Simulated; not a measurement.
# GaCo2: from a guess to a relaxed structure, part 2 of 2

Where does this trial cell of GaCo2 go when cell and atoms are let free?

DFT PBE, scalar-relativistic, plane waves, PAW.

**4. Another rough relaxation**

The end of the coarse run is made exact in the group found at a tolerance of 0.06 Å and reduced to its primitive cell.

Input file input.yaml:

```yaml
crystal:
  lattice:
    - [4.2804099707, 0.0, 0.0]
    - [-2.1402049854, 3.7069437733, 0.0]
    - [0.0, 0.0, 2.5032320225]
  atoms:
    - { symbol: Ga, position: [0.0, 0.0, 0.5] }
    - { symbol: Co, position: [0.3333333333, 0.6666666667, 0.5], spin: 1.64 }
    - { symbol: Co, position: [0.6666666667, 0.3333333333, 0.5], spin: 1.64 }
basis:
  ecutwfc: 420
kpoints:
  mp_grid: { grid: [6, 6, 6] }
hamiltonian:
  xc: pbe
scf:
  occupations: { method: gaussian, width: 0.1 }
  lower_state_search: "off"
output:
  forces: true
  stress: true
  eigenvalues: true
  populations: true
magnetization:
  spin_polarized: true
relax:
  adjacent_minimum: "off"
  f_tol: 0.04
  max_steps: 70
  cell: { stress_tol: 0.4 }
```

The run is started by

```console
> dft run input.yaml --threads 1 --pin off --max-ram 2560MiB --backend cpu --events-out ev --progress --plain --runs-dir out
```

What it wrote, shortened:

```text
Warning: RAYON_NUM_THREADS=1 ignored (pool sized by the plan → 1); use --threads N
[...]
Pseudopotentials: kind: paw
Pseudopotential: Ga, paw, valence charge 13, recommended cutoff 420 eV (normal), Ga.paw
Pseudopotential: Co, paw, valence charge 17, recommended cutoff 420 eV (normal), Co.paw
Functional definition: PBE
[...]
Crystal: 3 atoms, lattice volume = 39.719 Å³
Basis set: ecut = 420 eV, 759 PW (Γ), exchange–correlation on 60×60×36 points (8 copies of the dense FFT grid, shifted against one another)
Bands: 31, of which v1, the nominal top of the filled ones, is band 24 counted from 1 (23 counted from 0)
Symmetry: 24 space group operations
Space group: P6/mmm (ITA 191), of the structure as read, at distance tolerance 3.4e-5 Å
Magnetic group: BNS 191.233 (UNI 1463), of the structure as read, at distance tolerance 3.4e-5 Å
k-points: 28 of 216
[...]
Starting moments: Σ|m| = 3.28 μB on 2 of 3 sites
[...]
        0.000000       0.000000       0.247547
  P = ⅓ Tr σ = 0.2701 GPa (2.701 kbar)
--- Band table (eV; the first three rows and the last of 56) ---
[...]
--- Relaxed structure (3 steps of the walk, 3 accepted, 1 SCFs on fresh bases) ---
  F+E_penalty+E_count = -14034.36754220 eV   max|allowed force component| = 4.163e-17 eV/Å   (the final SCF, on the basis selected at the relaxed cell)
  cell:  # Å, volume = 39.8340 Å³
    - [4.250212416288737, 2.8663899011365907e-11, 0.0]
    - [-2.1251062081691923, 3.6807919239717566, 0.0]
    - [0.0, 0.0, 2.5462550906566923]
  atoms:
    - { symbol: Ga, position: [5.54969299988398e-35, 6.350013705199754e-35, 0.4999999999999999] }
    - { symbol: Co, position: [0.33333333333333326, 0.6666666666666665, 0.4999999999999999] }
    - { symbol: Co, position: [0.6666666666666664, 0.33333333333333326, 0.4999999999999999] }
--- Löwdin populations: 3 sites ---
  site symbol       q [e]    m [muB]
     0     Ga     13.7327    -0.0203
     1     Co     16.4803     1.4802
     2     Co     16.4803     1.4802
  spilling = 0.006524 (of n_electrons = 47.000000)
```

Run time: 15 s. Hardware: 1 thread of AMD EPYC 7B13 (Zen 3), shared host; peak memory 0.41 GiB.

Step by step:

```
step  energy from step 1 (eV/cell)  largest force component (eV/Å)  pressure (GPa)  volume (Å³)
   1                        0.0000                          0.0000           -0.07        39.72
   2                       -0.0029                          0.0000           -0.09        39.78
   3                       -0.0066                          0.0000            0.26        39.83
   4                       -0.0068                          0.0000            0.27        39.83
```

Step 1 is the start. Step 4 repeats the geometry before it on a plane-wave basis chosen anew for that cell, so its energy need not be comparable with the rows above.

|  | before | after | change |
| --- | --- | --- | --- |
| a (Å) | 4.280 | 4.250 | -0.7 % |
| b (Å) | 4.280 | 4.250 | -0.7 % |
| c (Å) | 2.503 | 2.546 | +1.7 % |
| volume (Å³/atom) | 13.24 | 13.28 | +0.3 % |
| shortest distance (Å) | 2.471 | 2.454 | -0.7 % |
| space group (0.01 Å) | P6/mmm | P6/mmm | same |

The run keeps the 24 symmetry operations of the start, so it could not have lowered the symmetry.

Per atom:

| atom | moment in the atom's sphere (μB) | Löwdin electrons |
| --- | --- | --- |
| Ga1 | -0.01 | 13.73 |
| Co2 | 1.48 | 16.48 |
| Co3 | 1.48 | 16.48 |

The Löwdin counts miss 0.31 of the 47 electrons, which the atomic orbitals do not span, so they are no charges.

**5. Relaxation on the finer mesh**

The end of the coarse run is made exact in the group found at a tolerance of 0.06 Å and reduced to its primitive cell.

Input file input.yaml:

```yaml
crystal:
  lattice:
    - [4.2502124163, 0.0, 0.0]
    - [-2.1251062081, 3.680791924, 0.0]
    - [0.0, 0.0, 2.5462550907]
  atoms:
    - { symbol: Ga, position: [0.0, 0.0, 0.5] }
    - { symbol: Co, position: [0.3333333333, 0.6666666667, 0.5], spin: 1.63 }
    - { symbol: Co, position: [0.6666666667, 0.3333333333, 0.5], spin: 1.63 }
basis:
  ecutwfc: 420
kpoints:
  mp_grid: { grid: [12, 12, 18] }
hamiltonian:
  xc: pbe
scf:
  occupations: { method: gaussian, width: 0.1 }
output:
  forces: true
  stress: true
  eigenvalues: true
  populations: true
  write_density: true
  write_potential: true
  elf: true
  volumetric_format: npy
magnetization:
  spin_polarized: true
relax:
  adjacent_minimum: "off"
  f_tol: 0.01
  max_steps: 80
  cell: { stress_tol: 0.05 }
```

The run is started by

```console
> dft run input.yaml --threads 1 --pin off --max-ram 2560MiB --backend cpu --events-out ev --progress --plain --runs-dir out
```

What it wrote, shortened:

```text
Warning: RAYON_NUM_THREADS=1 ignored (pool sized by the plan → 1); use --threads N
[...]
Pseudopotentials: kind: paw
Pseudopotential: Ga, paw, valence charge 13, recommended cutoff 420 eV (normal), Ga.paw
Pseudopotential: Co, paw, valence charge 17, recommended cutoff 420 eV (normal), Co.paw
Functional definition: PBE
[...]
Crystal: 3 atoms, lattice volume = 39.834 Å³
Basis set: ecut = 420 eV, 783 PW (Γ), exchange–correlation on 60×60×36 points (8 copies of the dense FFT grid, shifted against one another)
Bands: 31, of which v1, the nominal top of the filled ones, is band 24 counted from 1 (23 counted from 0)
Symmetry: 24 space group operations
Space group: P6/mmm (ITA 191), of the structure as read, at distance tolerance 3.4e-5 Å
Magnetic group: BNS 191.233 (UNI 1463), of the structure as read, at distance tolerance 3.4e-5 Å
k-points: 190 of 2592
[...]
Starting moments: Σ|m| = 3.26 μB on 2 of 3 sites
[...]
       -0.000000       0.006771       0.000000
        0.000000       0.000000      -0.021434
  P = ⅓ Tr σ = -0.0026 GPa (-0.026 kbar)
--- Band table (eV; the first three rows and the last of 380) ---
[...]
--- Relaxed structure (3 steps of the walk, 3 accepted, 1 SCFs on fresh bases) ---
  F+E_penalty+E_count = -14034.37722261 eV   max|allowed force component| = 3.701e-17 eV/Å   (the final SCF, on the basis selected at the relaxed cell)
  cell:  # Å, volume = 39.8752 Å³
    - [4.252084509787376, -2.8880024890397166e-11, 0.0]
    - [-2.1260422548686764, 3.6824132045286095, 0.0]
    - [0.0, 0.0, 2.5466422492351226]
  atoms:
    - { symbol: Ga, position: [1.1844140735699802e-37, 1.1809189375853453e-36, 0.5] }
    - { symbol: Co, position: [0.33333333333333326, 0.6666666666666665, 0.5] }
    - { symbol: Co, position: [0.6666666666666665, 0.3333333333333333, 0.5] }
--- Löwdin populations: 3 sites ---
  site symbol       q [e]    m [muB]
     0     Ga     13.7251    -0.0390
     1     Co     16.4845     1.4709
     2     Co     16.4845     1.4709
  spilling = 0.006509 (of n_electrons = 47.000000)
```

Run time: 1.8 min. Hardware: 1 thread of AMD EPYC 7B13 (Zen 3), shared host; peak memory 0.68 GiB.

Step by step:

```
step  energy from step 1 (eV/cell)  largest force component (eV/Å)  pressure (GPa)  volume (Å³)
   1                        0.0000                          0.0000            0.15        39.83
   2                        0.0000                          0.0000            0.06        39.86
   3                        0.0000                          0.0000            0.00        39.88
   4                        0.0000                          0.0000            0.00        39.88
```

Step 1 is the start. Step 4 repeats the geometry before it on a plane-wave basis chosen anew for that cell, so its energy need not be comparable with the rows above.

|  | before | after | change |
| --- | --- | --- | --- |
| a (Å) | 4.250 | 4.252 | 0.0 % |
| b (Å) | 4.250 | 4.252 | 0.0 % |
| c (Å) | 2.546 | 2.547 | 0.0 % |
| volume (Å³/atom) | 13.28 | 13.29 | +0.1 % |
| shortest distance (Å) | 2.454 | 2.455 | 0.0 % |
| space group (0.01 Å) | P6/mmm | P6/mmm | same |

The run keeps the 24 symmetry operations of the start, so it could not have lowered the symmetry.

Site by site:

| atom | moment in the atom's sphere (μB) | Löwdin electrons |
| --- | --- | --- |
| Ga1 | -0.02 | 13.72 |
| Co2 | 1.47 | 16.48 |
| Co3 | 1.47 | 16.48 |

The Löwdin counts miss 0.31 of the 47 electrons, which the atomic orbitals do not span, so they are no charges.

Density in a lattice plane of the grid's cell (edges 4.25 and 4.25 Å, at 0.500 of the third edge), which holds Ga and Co.

Ten even steps from ' ' (0.30 e/Å³) to '@' (46.88 e/Å³):
```
**--..                                    ..--**
..                                          ..::
                                                
                ......                          
              ::--==--..                        
            ::++%%##==..                        
          ..==##@@**::                          
          ..--++++::..                          
          ....::..                              
                                                
                                ..::....        
                            ..::++++--..        
                            ::**@@##==..        
                          ..==##%%++::          
                          ..--==--::            
                            ......              
                                                
..::..                                          
****--..                                    ..--
@@**::                                      ::**
```
Columns run along the first of these edges and rows up along the second, over one cell in 24 and 20 even steps from the bottom left corner. Atoms in the plane (fractional): Ga at (0.00, 0.00), Co at (0.33, 0.67), Co at (0.67, 0.33).

ELF in the same plane.

Ten even steps from ' ' (0.04) to '@' (0.97):
```
      ..::--------::::::::::::--------::..      
    ..::------::..............::------::..      
..::::----::....::::::::::....::------::::......
::------::..::--==++++==--....::------::::::::::
------::..::--**%%%%%%**--....::----------------
==--::..::--**@@@@@@%%**--....::--==------------
--::....--++%%@@@@@@##==::..::--------::::::----
--::..::--**%%@@@@##==::..::::::::..........::::
::::..::--++**##++--::..::::::................::
::::....::------::....::::::....::------::....::
::::................::::::..::--++##**++--::..::
--::::..........::::::::..::==##@@@@%%**--::..::
------::::::--------::..::==##@@@@@@%%++--....::
==------------==--::....--**%%@@@@@@**--::..::--
------------------::....--**%%%%%%**--::..::----
::::::::::::------::....--==++++==--::..::------
........::::------::....::::::::::....::----::::
        ..::------::..............::------::..  
        ..::--------::::::::::::--------::..    
--      ::::--====----::::::----====--::::      
```
Columns run along the first of these edges and rows up along the second, over one cell in 24 and 20 even steps from the bottom left corner. Atoms in the plane (fractional): Ga at (0.00, 0.00), Co at (0.33, 0.67), Co at (0.67, 0.33).

Both are smooth fields of the valence electrons: close to the nuclei they are not physical.

Spin density (up less down) in a lattice plane of the grid's cell (edges 4.25 and 4.25 Å, at 0.500 of the third edge), which holds Ga and Co.

Values in e/Å³, 12 rows by 12 columns:
```
 0.00 -0.01 -0.01  0.00  0.00  0.01  0.01  0.00 -0.01 -0.01 -0.01  0.00
-0.01 -0.01  0.00  0.04  0.16  0.26  0.14  0.04  0.00 -0.01 -0.01 -0.01
-0.01  0.00  0.04  0.34  1.67  1.49  0.24  0.04  0.00 -0.01 -0.01 -0.01
-0.01  0.00  0.16  1.67  4.82  1.62  0.13  0.00 -0.01  0.00  0.00 -0.01
-0.02  0.01  0.26  1.49  1.62  0.27  0.01 -0.01  0.00  0.04  0.04  0.00
-0.02  0.01  0.14  0.24  0.13  0.01 -0.02  0.01  0.13  0.24  0.14  0.01
-0.02  0.00  0.04  0.04  0.00 -0.01  0.01  0.27  1.62  1.49  0.26  0.01
-0.01 -0.01  0.00  0.00 -0.01  0.00  0.13  1.62  4.82  1.67  0.16  0.00
-0.01 -0.01 -0.01 -0.01  0.00  0.04  0.24  1.49  1.67  0.34  0.04  0.00
-0.01 -0.01 -0.01 -0.01  0.00  0.04  0.14  0.26  0.16  0.04  0.00 -0.01
 0.00  0.00 -0.01 -0.01 -0.01  0.00  0.01  0.01  0.00  0.00 -0.01 -0.01
 0.02  0.00 -0.01 -0.01 -0.01 -0.02 -0.02 -0.02 -0.01 -0.01 -0.01  0.00
```
Columns run along the first of these edges and rows up along the second, over one cell in 12 and 12 even steps from the bottom left corner. Atoms in the plane (fractional): Ga at (0.00, 0.00), Co at (0.33, 0.67), Co at (0.67, 0.33).

**6. What came out**

What follows sums up all 2 parts. Changes of volume or cell count from the first structure of part 1.

```
                              quantity                                                                       value
symmetry at the end (tolerance 0.05 Å)                                                space group P6/mmm (No. 191)
                     conventional cell  a = 4.252 Å, b = 4.252 Å, c = 2.547 Å, α = 90.00°, β = 90.00°, γ = 120.00°
                                volume                                                               13.29 Å³/atom
              energy over the elements                                                               +0.32 eV/atom
                       gap on the mesh                                                                none (metal)
                          total moment                                                                2.85 μB/cell
```

**Reading.** The space group P6/mmm (No. 191) is kept, and the volume per atom grows by 1.8 % from the first guess. The formation energy is positive, so the separate elements lie lower. No finished test with a distortion of lower symmetry is shown, so the end may be a saddle point. Other magnetic orders were not searched.
